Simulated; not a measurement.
# C2H9BClP: the cost of one run

Method: the settings change from run to run; program: unnamed code, Gaussian basis.

### 1 The molecule

An earlier PBE0-D4 in a triple-zeta def2 set relaxation fixed the geometry.

SMILES `C[B-](C)([PH3+])Cl`, 14 atoms, charge 0, spin multiplicity 1.

Atoms are counted from 1 here; the program's logs count them from 0.

Bond lengths: C1–B2 1.597 Å, C1–H6 1.095 Å, C1–H7 1.094 Å, C1–H8 1.096 Å, B2–C3 1.597 Å, B2–P4 2.005 Å, B2–Cl5 1.891 Å, C3–H9 1.094 Å, C3–H10 1.095 Å, C3–H11 1.096 Å, P4–H12 1.414 Å, P4–H13 1.405 Å, P4–H14 1.405 Å. Angles: B2–C1–H6 108.3°, B2–C1–H7 114.1°, B2–C1–H8 112.3°, H6–C1–H7 106.8°, H6–C1–H8 106.8°, H7–C1–H8 108.2°, C1–B2–C3 117.6°, C1–B2–P4 108.2°, C1–B2–Cl5 112.3°, C3–B2–P4 108.2°, C3–B2–Cl5 112.3°, P4–B2–Cl5 95.8°, B2–C3–H9 114.1°, B2–C3–H10 108.3°, B2–C3–H11 112.3°, H9–C3–H10 106.8°, H9–C3–H11 108.2°, H10–C3–H11 106.8° and more.

### 2 B3LYP/def2-TZVP

This run has charge -1, multiplicity 2, D3(BJ) dispersion, relativity set to scalar, high accuracy, the search for lower states set to full.

Input file in.yaml:

```yaml
crystal:
  periodic: [false, false, false]
  atoms:
    - {symbol: C, position_ang: [-1.434104, 0.784484, 0.181846]}
    - {symbol: B, position_ang: [0.090773, 0.428302, -0.133959]}
    - {symbol: C, position_ang: [1.136644, 0.518186, 1.070156]}
    - {symbol: P, position_ang: [0.156419, -1.430531, -0.881880]}
    - {symbol: Cl, position_ang: [0.719735, 1.287249, -1.696974]}
    - {symbol: H, position_ang: [-1.486061, 1.837301, 0.478924]}
    - {symbol: H, position_ang: [-2.107093, 0.664114, -0.671692]}
    - {symbol: H, position_ang: [-1.833449, 0.198946, 1.017333]}
    - {symbol: H, position_ang: [2.154495, 0.222629, 0.800829]}
    - {symbol: H, position_ang: [1.188018, 1.560247, 1.403075]}
    - {symbol: H, position_ang: [0.825760, -0.076640, 1.936127]}
    - {symbol: H, position_ang: [-0.225867, -2.552370, -0.111455]}
    - {symbol: H, position_ang: [1.423564, -1.841635, -1.328783]}
    - {symbol: H, position_ang: [-0.621835, -1.629481, -2.034746]}
basis:
  gaussian: {orbitals: def2-TZVP}
total_charge: -1
magnetization: {spin_polarized: true, initial_magnetization: 1}
hamiltonian: {xc: {name: B3LYP}, dispersion: d3bj, pseudopotentials: {relativity: scalar}}
accuracy: high
scf: {lower_state_search: full}
output: {forces: true}
```

Command:

```sh
$ dft run in.yaml --threads 4 --pin off --events-out ev --progress --plain --max-ram 10444MiB
```

**Question.** How long does this run take on 4 threads of Arm Neoverse N1, shared host, and how much memory does it need?

About 3 min, with a peak of 1.9 GiB.
